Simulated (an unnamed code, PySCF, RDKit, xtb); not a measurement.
# Which structure has the formula CHNSi2?, part 2 of 2

Only the formula CHNSi2 is given. Aim: find the structure of lowest free energy at 400 K, then its properties.

xtb, the unnamed code and PySCF; isolated molecules. Earlier steps stand in the parts before.

### 12 Putting it together

Energies in kcal/mol from c788a; G adds the thermal terms to the CCSD(T)/def2-TZVPP energy.

```tsv
label	SMILES	spin	PBE0-D3(BJ)/pcseg-1	HF/def2-TZVPP	MP2/def2-TZVPP	CCSD(T)/def2-TZVPP	G	share at equilibrium	T1
c788a	[N]1[C]2[SiH][Si]12 ‡	singlet	0.0	0.0	0.0	0.0	0.0	95.2 %	0.021
c510	[Si]1[CH]2[Si][N]12 ‡	singlet	5.3	0.6	-1.9	-0.5	2.4	4.8 %	0.021
c539ar	[NH]1[C]2[Si][Si]12 ‡	singlet	3.4	11.3	-1.5	3.1	5.9	0.1 %	0.018
c245a	[CH]1[N][Si][Si]1 ‡	singlet	5.6	11.6	7.6	6.1	8.8	< 0.1 %	0.035
```

‡ marks the bonded skeleton alone, with all bonds drawn single: no Lewis structure was assigned that passes a check against the bond lengths.

Lowest found: c788a, `[N]1[C]2[SiH][Si]12` ‡, a singlet of point group C1. Bond lengths: C1–N2 1.229 Å, C1–Si3 1.864 Å, C1–Si4 1.959 Å, N2–Si4 1.912 Å, Si3–H5 1.525 Å. Angles: C1–N2–Si4 73.6°, N2–C1–Si3 148.4°, N2–C1–Si4 69.4°, Si3–C1–Si4 80.0°, C1–Si4–N2 37.0°, C1–Si3–H5 90.4°. A long bond or contact: Si3–Si4 2.459 Å.

```xyz
5

C    -0.2514    0.6366    1.4692
N    -1.0793    0.2816    0.6340
Si    1.2867    0.2461    2.4466
Si    0.4051   -0.9109    0.4635
H     2.1094    1.1461    1.5306
```

‡ marks the bonded skeleton alone, with all bonds drawn single: no Lewis structure was assigned that passes a check against the bond lengths.

### 13 Density, orbitals and dipole (PBE0/def2-TZVPD)

The input, input.yaml:

```yaml
crystal:
  periodic: [false, false, false]
  atoms:
    - {symbol: C, position_ang: [-0.251421, 0.636626, 1.469250]}
    - {symbol: "N", position_ang: [-1.079347, 0.281575, 0.633971]}
    - {symbol: Si, position_ang: [1.286711, 0.246063, 2.446553]}
    - {symbol: Si, position_ang: [0.405135, -0.910866, 0.463470]}
    - {symbol: H, position_ang: [2.109445, 1.146053, 1.530632]}
basis:
  gaussian:
    orbitals: def2-TZVPD
hamiltonian:
  xc: {name: PBE0}
output: {forces: true, orbitals: {seedname: orbitals}}
```

The run is started by

```bash
$ dft run input.yaml --threads 1 --pin off --max-ram 2610MiB --events-out events.jsonl --progress --plain --runs-dir runs
```

The program printed, shortened:

```text
Warning: RAYON_NUM_THREADS=1 ignored (pool sized by the plan → 1); use --threads N
Functional definition: PBE0
  name "PBE0"
[...]
996 factors; their error is unknown
[...]
mean field -18287.44892307 eV, -672.0513522448 hartree, gradient 3.3e-5 eV, S^2 0.000000; 0 other end points of the search recorded, 0 dependent functions left out
[...]
reference -18287.44895358 eV, -672.0513533661 hartree; 21, 21 occupied and 148, 148 virtual orbitals, 996 factors
Total energy: -18287.44895358 eV, -672.0513533661 hartree
Atom 0 at    -0.251421     0.636626     1.469250 Å, force    -0.013178    -0.160759    -0.135133 eV/Å
Atom 1 at    -1.079347     0.281575     0.633971 Å, force     0.346792    -0.067059     0.169494 eV/Å
Atom 2 at     1.286711     0.246063     2.446553 Å, force    -0.122908     0.059614    -0.106359 eV/Å
Atom 3 at     0.405135    -0.910866     0.463470 Å, force    -0.166764     0.225173     0.065017 eV/Å
Atom 4 at     2.109445     1.146053     1.530632 Å, force    -0.043942    -0.056969     0.006981 eV/Å
Dipole moment:     0.216610    -0.212003    -0.144102 e Å
```

Wall time 3.6 s (1 thread of Intel Xeon 6975P-C (Granite Rapids), shared host).

### 14 Frequencies after a tight-binding relaxation (GFN2-xTB)

The input, start.xyz:

```xyz
5
c788a
C     -0.251421     0.636626     1.469250
N     -1.079347     0.281575     0.633971
Si     1.286711     0.246063     2.446553
Si     0.405135    -0.910866     0.463470
H      2.109445     1.146053     1.530632
```

The run is started by

```bash
$ xtb start.xyz --gfn 2 --ohess tight
```

The program printed, shortened:

```text
[...]
         ::                     SUMMARY                     ::
         :::::::::::::::::::::::::::::::::::::::::::::::::::::
         :: total energy              -8.853119922941 Eh    ::
         :: gradient norm              0.000127390612 Eh/a0 ::
         :: HOMO-LUMO gap              1.197897274829 eV    ::
         ::.................................................::
         :: SCC energy                -8.943965533465 Eh    ::
         :: -> isotropic ES            0.015738370413 Eh    ::
         :: -> anisotropic ES         -0.004158809158 Eh    ::
         :: -> anisotropic XC         -0.006998202930 Eh    ::
         :: -> dispersion             -0.004268650805 Eh    ::
         :: repulsion energy           0.090845610525 Eh    ::
         :: add. restraining           0.000000000000 Eh    ::
         :: total charge              -0.000000000000 e     ::
         :::::::::::::::::::::::::::::::::::::::::::::::::::::
[...]
          | TOTAL ENERGY               -8.853119922958 Eh   |
          | TOTAL ENTHALPY             -8.831976864424 Eh   |
          | TOTAL FREE ENERGY          -8.865655082684 Eh   |
          | GRADIENT NORM               0.000127275715 Eh/α |
[...]
```

### 15 Electronic excitations (TD-CAM-B3LYP/def2-SVPD)

An in-house driver calls PySCF's response routines at TD-CAM-B3LYP/def2-SVPD; it has no typed input.

The program printed:

```text
coarse grid: 6016 points
cycle   1  E = -671.9326174536  dE =  4.252e-01  |g| = 3.174e-01  |ddm| = 2.819e+00
cycle   2  E = -671.9124866858  dE =  2.013e-02  |g| = 4.686e-01  |ddm| = 1.029e+00
cycle   3  E = -671.9649360005  dE = -5.245e-02  |g| = 6.575e-02  |ddm| = 5.723e-01
cycle   4  E = -671.9661527016  dE = -1.217e-03  |g| = 2.419e-02  |ddm| = 1.393e-01
cycle   5  E = -671.9663567200  dE = -2.040e-04  |g| = 6.876e-03  |ddm| = 5.059e-02
cycle   6  E = -671.9663725916  dE = -1.587e-05  |g| = 3.248e-03  |ddm| = 1.442e-02
cycle   7  E = -671.9663770512  dE = -4.460e-06  |g| = 5.542e-04  |ddm| = 6.192e-03
final grid: 51424 points
cycle   8  E = -672.0548636253  dE = -5.189e-06  |g| = 1.050e-03  |ddm| = 1.765e-02
cycle   9  E = -672.0548634429  dE =  1.824e-07  |g| = 1.442e-03  |ddm| = 3.407e-03
cycle  10  E = -672.0548639522  dE = -5.092e-07  |g| = 2.296e-04  |ddm| = 1.744e-03
cycle  11  E = -672.0548639679  dE = -1.575e-08  |g| = 1.055e-04  |ddm| = 4.647e-04
cycle  12  E = -672.0548639724  dE = -4.504e-09  |g| = 3.880e-05  |ddm| = 1.914e-04
cycle  13  E = -672.0548639732  dE = -8.363e-10  |g| = 1.085e-05  |ddm| = 8.193e-05
converged SCF energy = -672.0548639732

Static polarisability (au): isotropic 75.530, principal 57.789 71.263 97.538

Singlet excitations
state   eV       nm        f      main configurations
  1   2.4819    499.6   0.00351   H->L 0.85, H-1->L 0.14
  2   3.5181    352.4   0.00996   H-1->L 0.82, H->L 0.13
  3   4.0947    302.8   0.00704   H->L+1 0.67, H->L+2 0.25
  4   4.6295    267.8   0.01522   H->L+2 0.40, H->L+1 0.26, H-1->L+1 0.23
  5   5.2140    237.8   0.01566   H-1->L+2 0.77, H-1->L+1 0.16
  6   5.5841    222.0   0.02975   H->L+4 0.61, H-1->L+1 0.10, H-2->L 0.09
  7   5.6246    220.4   0.04703   H-2->L 0.66, H->L+3 0.19
  8   5.7212    216.7   0.09328   H-1->L+1 0.26, H->L+4 0.17, H-1->L+3 0.14

Triplet excitations (Tamm-Dancoff, eV): 1.8966 3.0106 3.5320
```

The roots found:

```tsv
excited state	energy (eV)	strength
1	2.482	0.0035
2	3.518	0.0100
3	4.095	0.0070
4	4.630	0.0152
5	5.214	0.0157
6	5.584	0.0297
7	5.625	0.0470
8	5.721	0.0933
```

### 16 NMR shieldings (GIAO PBE0/pcSseg-1)

An in-house driver calls PySCF's response routines at GIAO PBE0/pcSseg-1; it has no typed input.

The program printed:

```text
coarse grid: 6016 points
cycle   1  E = -671.9132364252  dE =  4.413e-01  |g| = 2.948e-01  |ddm| = 2.412e+00
cycle   2  E = -671.8539486220  dE =  5.929e-02  |g| = 5.611e-01  |ddm| = 8.534e-01
cycle   3  E = -671.9373526137  dE = -8.340e-02  |g| = 8.456e-02  |ddm| = 5.379e-01
cycle   4  E = -671.9392177236  dE = -1.865e-03  |g| = 3.978e-02  |ddm| = 1.661e-01
cycle   5  E = -671.9396715177  dE = -4.538e-04  |g| = 1.300e-02  |ddm| = 5.648e-02
cycle   6  E = -671.9397167027  dE = -4.519e-05  |g| = 4.210e-03  |ddm| = 1.620e-02
cycle   7  E = -671.9397218551  dE = -5.152e-06  |g| = 3.762e-04  |ddm| = 5.465e-03
final grid: 51424 points
cycle   8  E = -671.9605679461  dE = -4.152e-06  |g| = 4.621e-03  |ddm| = 1.322e-02
cycle   9  E = -671.9605493820  dE =  1.856e-05  |g| = 9.134e-03  |ddm| = 1.201e-02
cycle  10  E = -671.9605729736  dE = -2.359e-05  |g| = 1.240e-03  |ddm| = 9.131e-03
cycle  11  E = -671.9605732939  dE = -3.203e-07  |g| = 5.326e-04  |ddm| = 1.613e-03
cycle  12  E = -671.9605733690  dE = -7.511e-08  |g| = 6.125e-05  |ddm| = 4.998e-04
cycle  13  E = -671.9605733702  dE = -1.212e-09  |g| = 1.797e-05  |ddm| = 1.218e-04
cycle  14  E = -671.9605733703  dE = -8.276e-11  |g| = 5.244e-06  |ddm| = 3.031e-05
converged SCF energy = -671.9605733703

GIAO shielding tensors (ppm)
atom      isotropic    diamagn.    paramagn.     s11        s22        s33       span
  0 C      -63.712     267.687    -331.399   -184.562    -36.406     29.833    214.395
  1 N     -115.873     332.105    -447.978   -497.602    -41.094    191.078    688.680
  2 Si     425.249     877.826    -452.577    333.824    370.786    571.137    237.313
  3 Si     -18.218     878.073    -896.291  -1146.095    164.429    927.011   2073.106
  4 H       27.700      28.651      -0.951     24.153     25.332     33.616      9.463
```

Isotropic shieldings (absolute, not shifts):

```tsv
atoms	shielding (ppm)
C1	-63.7
N2	-115.9
Si3	425.2
Si4	-18.2
H5	27.70
```

### 17 The cation at the same geometry (PBE0/def2-TZVPD)

The input, input.yaml:

```yaml
crystal:
  periodic: [false, false, false]
  atoms:
    - symbol: C
      position_ang: [-0.251421, 0.636626, 1.469250]
    - symbol: N
      position_ang: [-1.079347, 0.281575, 0.633971]
    - symbol: Si
      position_ang: [1.286711, 0.246063, 2.446553]
    - symbol: Si
      position_ang: [0.405135, -0.910866, 0.463470]
    - symbol: H
      position_ang: [2.109445, 1.146053, 1.530632]
basis:
  gaussian:
    orbitals: def2-TZVPD
total_charge: 1
magnetization:
  spin_polarized: true
  initial_magnetization: 1
hamiltonian:
  xc: pbe0
```

The run is started by

```bash
$ dft run input.yaml --threads 1 --pin off --max-ram 2610MiB --events-out events.jsonl --progress --plain --runs-dir runs
```

The program printed, shortened:

```text
Warning: RAYON_NUM_THREADS=1 ignored (pool sized by the plan → 1); use --threads N
Functional definition: PBE0
  name "PBE0"
[...]
996 factors; their error is unknown
[...]
mean field -18278.71510597 eV, -671.7303903864 hartree, gradient 3.5e-5 eV, S^2 0.773660; 2 other end points of the search recorded, 0 dependent functions left out
reference -18278.71513421 eV, -671.7303914240 hartree; 21, 20 occupied and 148, 149 virtual orbitals, 996 factors
Total energy: -18278.71513421 eV, -671.7303914240 hartree
```

Run time: 8.7 s. Hardware: 1 thread of Intel Xeon 6975P-C (Granite Rapids), shared host.

Difference from the parent: 8.73 eV.

### 18 The anion at the same geometry (PBE0/def2-TZVPD)

The input, input.yaml:

```yaml
crystal:
  periodic: [false, false, false]
  atoms:
    - {symbol: C, position_ang: [-0.251421, 0.636626, 1.469250]}
    - {symbol: N, position_ang: [-1.079347, 0.281575, 0.633971]}
    - {symbol: Si, position_ang: [1.286711, 0.246063, 2.446553]}
    - {symbol: Si, position_ang: [0.405135, -0.910866, 0.463470]}
    - {symbol: H, position_ang: [2.109445, 1.146053, 1.530632]}
basis:
  gaussian: {orbitals: def2-TZVPD}
total_charge: -1
magnetization: {spin_polarized: true, initial_magnetization: 1}
hamiltonian: {xc: {name: PBE0}}
scf: {lower_state_search: "off"}
```

The run is started by

```bash
$ dft run input.yaml --threads 1 --pin off --max-ram 2610MiB --events-out events.jsonl --progress --plain --runs-dir runs
```

The program printed, shortened:

```text
Warning: RAYON_NUM_THREADS=1 ignored (pool sized by the plan → 1); use --threads N
Functional definition: PBE0
  name "PBE0"
[...]
996 factors; their error is unknown
[...]
mean field -18288.71144999 eV, -672.0977492533 hartree, gradient 5.7e-6 eV, S^2 0.759281; 0 other end points of the search recorded, 0 dependent functions left out
reference -18288.71148164 eV, -672.0977504165 hartree; 22, 21 occupied and 147, 148 virtual orbitals, 996 factors
Total energy: -18288.71148164 eV, -672.0977504165 hartree
Checks for a lower state left out: stability, starts, cluster_reference, orbital_swaps, neighbouring_geometries, increment
```

It took 3.9 s on 1 thread of Intel Xeon 6975P-C (Granite Rapids), shared host.

Parent less the species with the added electron: 1.26 eV.

### 19 The triplet at the same geometry (PBE0/def2-TZVPD)

The input, input.yaml:

```yaml
crystal:
  periodic: [false, false, false]
  atoms:
    - {symbol: C, position_ang: [-0.251421, 0.636626, 1.469250]}
    - {symbol: "N", position_ang: [-1.079347, 0.281575, 0.633971]}
    - {symbol: Si, position_ang: [1.286711, 0.246063, 2.446553]}
    - {symbol: Si, position_ang: [0.405135, -0.910866, 0.463470]}
    - {symbol: H, position_ang: [2.109445, 1.146053, 1.530632]}
basis:
  gaussian:
    orbitals: def2-TZVPD
magnetization:
  spin_polarized: true
  initial_magnetization: 2
hamiltonian:
  xc: pbe0
```

The run is started by

```bash
$ dft run input.yaml --threads 1 --pin off --max-ram 2610MiB --events-out events.jsonl --progress --plain --runs-dir runs
```

The program printed, shortened:

```text
Warning: RAYON_NUM_THREADS=1 ignored (pool sized by the plan → 1); use --threads N
Functional definition: PBE0
  name "PBE0"
[...]
996 factors; their error is unknown
[...]
mean field -18285.56880497 eV, -671.9822591788 hartree, gradient 3.0e-5 eV, S^2 2.022195; 2 other end points of the search recorded, 0 dependent functions left out
reference -18285.56883536 eV, -671.9822602957 hartree; 22, 20 occupied and 147, 149 virtual orbitals, 996 factors
Total energy: -18285.56883536 eV, -671.9822602957 hartree
```

It took 7.5 s on 1 thread of Intel Xeon 6975P-C (Granite Rapids), shared host.

It lies 1.88 eV above the singlet.

### 20 Stability of the closed-shell solution (PBE0/def2-SVP)

The input, geometry.xyz:

```xyz
5
CHNSi2
C     -0.251421     0.636626     1.469250
N     -1.079347     0.281575     0.633971
Si     1.286711     0.246063     2.446553
Si     0.405135    -0.910866     0.463470
H      2.109445     1.146053     1.530632
```

The input, calc.py:

```python
from pyscf import gto, dft

system = gto.M(
    atom='geometry.xyz',
    basis='def2-svp',
    spin=0,
    verbose=3,
    max_memory=1860,
    charge=0,
)

mf = dft.RKS(system)
mf.xc = 'pbe0'
mf = mf.density_fit(auxbasis='def2-universal-jkfit')
mf.max_cycle = 100
mf.grids.level = 3
mf.kernel()
if not mf.converged:
    mf = mf.newton().run(mf.mo_coeff, mf.mo_occ)

energy = mf.e_tot
print(f'total energy: {energy:.8f} hartree')
mo_i, mo_e, stable_i, stable_e = mf.stability(internal=True, external=True, return_status=True)
print('stable: internal', stable_i, 'external', stable_e)
```

The run is started by

```bash
$ OMP_NUM_THREADS=1 python calc.py
```

The program printed:

```text
converged SCF energy = -671.738994748263
total energy: -671.73899475 hartree
<class 'pyscf.df.df_jk.DFRKS'> wavefunction is stable in the internal stability analysis
<class 'pyscf.df.df_jk.DFRKS'> wavefunction is stable in the real -> complex stability analysis
<class 'pyscf.df.df_jk.DFRKS'> wavefunction is stable in the RHF/RKS -> UHF/UKS stability analysis
stable: internal True external True
```

### 21 Results

The summary covers parts 1 to 2.

| quantity | value |
| --- | --- |
| lowest structure found | [N]1[C]2[SiH][Si]12 ‡, singlet, C1 |
| next finalist | [Si]1[CH]2[Si][N]12 ‡, singlet, 2.4 kcal/mol higher in G |
| share at equilibrium, among the finalists | 95.2 % |
| funnel | 65 starts, 41 minima at GFN2-xTB, 19 screening runs, 1 rescued, 6 relaxed, 4 ranked |
| harmonic wavenumbers, lowest and highest (PBE0-D3(BJ)/pcseg-1) | 250 and 2074 cm⁻¹ |
| rotational constants, same geometry | 0.3531, 0.1528, 0.1099 cm⁻¹ |
| dipole moment (PBE0/def2-TZVPD) | 1.61 D |
| HOMO energy (PBE0/def2-TZVPD) | -6.79 eV |
| LUMO energy (PBE0/def2-TZVPD) | -3.00 eV |
| HOMO–LUMO gap (PBE0/def2-TZVPD) | 3.79 eV |
| lowest excitation (TD-CAM-B3LYP/def2-SVPD) | 2.48 eV (f = 0.004) |
| strongest of the states computed, same level | 5.72 eV (f = 0.093) |
| lowest triplet excitation, same level, Tamm-Dancoff | 1.90 eV |
| vertical ionisation energy | 8.73 eV |
| vertical electron affinity | 1.26 eV |
| vertical triplet less singlet | +1.88 eV |

The lowest structure found is `[N]1[C]2[SiH][Si]12` ‡. The margin, 2.4 kcal/mol, is modest. The thermal terms turn the order: in electronic energy alone `[Si]1[CH]2[Si][N]12` ‡ is lowest. PBE0-D3(BJ)/pcseg-1 and HF/def2-TZVPP already put its bonding pattern lowest among the structures in one piece; MP2/def2-TZVPP favours the singlet [Si]1[CH]2[Si][N]12 ‡. A large T1 diagnostic among the finalists warns that one reference determinant may not suffice. It concerns: the winner; the finalist [Si]1[CH]2[Si][N]12 ‡ (singlet); the finalist [CH]1[N][Si][Si]1 ‡ (singlet). 4 minima inside the window were never screened. Lowest found is not proven lowest: the search is finite, and each finalist counts with one conformer.

‡ marks the bonded skeleton alone, with all bonds drawn single: no Lewis structure was assigned that passes a check against the bond lengths.
